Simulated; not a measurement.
# SO3: the cost of one run

Program: an electronic-structure code. Level of theory: DFT PBE, scalar-relativistic, plane waves, PAW. These are calculated values, not measurements.

6 further runs of the same task are left out: 6 set aside as unsound or not needed.

**1. The structure to begin with**

Symmetry: Pm-3m, No. 221, cubic system. The conventional cell has a = 3.915 Å, b = 3.915 Å, c = 3.915 Å, α = 90.00°, β = 90.00°, γ = 90.00°. S (site symmetry m-3m) has 6 O at 1.96 Å as nearest neighbours. Around O (site symmetry 4/mmm) lie 2 S at 1.96 Å.

Coordinates:

```xyz
4
Lattice="3.9147 0.0000 0.0000 0.0000 3.9147 0.0000 0.0000 0.0000 3.9147" Properties=species:S:1:pos:R:3 pbc="T T T"
S     0.0000    0.0000    0.0000
O     1.9574    0.0000    0.0000
O     0.0000    1.9574    0.0000
O     0.0000    0.0000    1.9574
```

This is candidate A: ReO3 type (Pm-3m, No. 221).

(A quick probe on a coarse mesh, which set the mesh and smearing, is not shown.)

**3. Rough relaxation on the coarse mesh (candidate A)**

input.yaml reads:

```yaml
crystal:
  lattice:
    - [3.9147310423, 0.0, 0.0]
    - [0.0, 3.9147310423, 0.0]
    - [0.0, 0.0, 3.9147310423]
  atoms:
    - { symbol: S, position: [0.0, 0.0, 0.0] }
    - { symbol: O, position: [0.5, 0.0, 0.0], spin: 0.56 }
    - { symbol: O, position: [0.0, 0.5, 0.0], spin: 0.56 }
    - { symbol: O, position: [0.0, 0.0, 0.5], spin: 0.56 }
basis:
  ecutwfc: 420
kpoints:
  mp_grid: { grid: [4, 4, 4] }
hamiltonian:
  xc: pbe
scf:
  occupations: { method: gaussian, width: 0.1 }
  lower_state_search: "off"
output:
  forces: true
  stress: true
  eigenvalues: true
  populations: true
magnetization:
  spin_polarized: true
relax:
  adjacent_minimum: "off"
  f_tol: 0.04
  max_steps: 70
  cell: { stress_tol: 0.4 }
```

Launch:

```console
$ dft run input.yaml --threads 1 --pin off --max-ram 2560MiB --backend cpu --events-out ev --progress --plain --runs-dir out
```

Q: Estimate wall time and peak memory on 1 thread of Intel Xeon Platinum 8488C (Sapphire Rapids), shared host.

About 32 s, with a peak of 0.36 GiB.
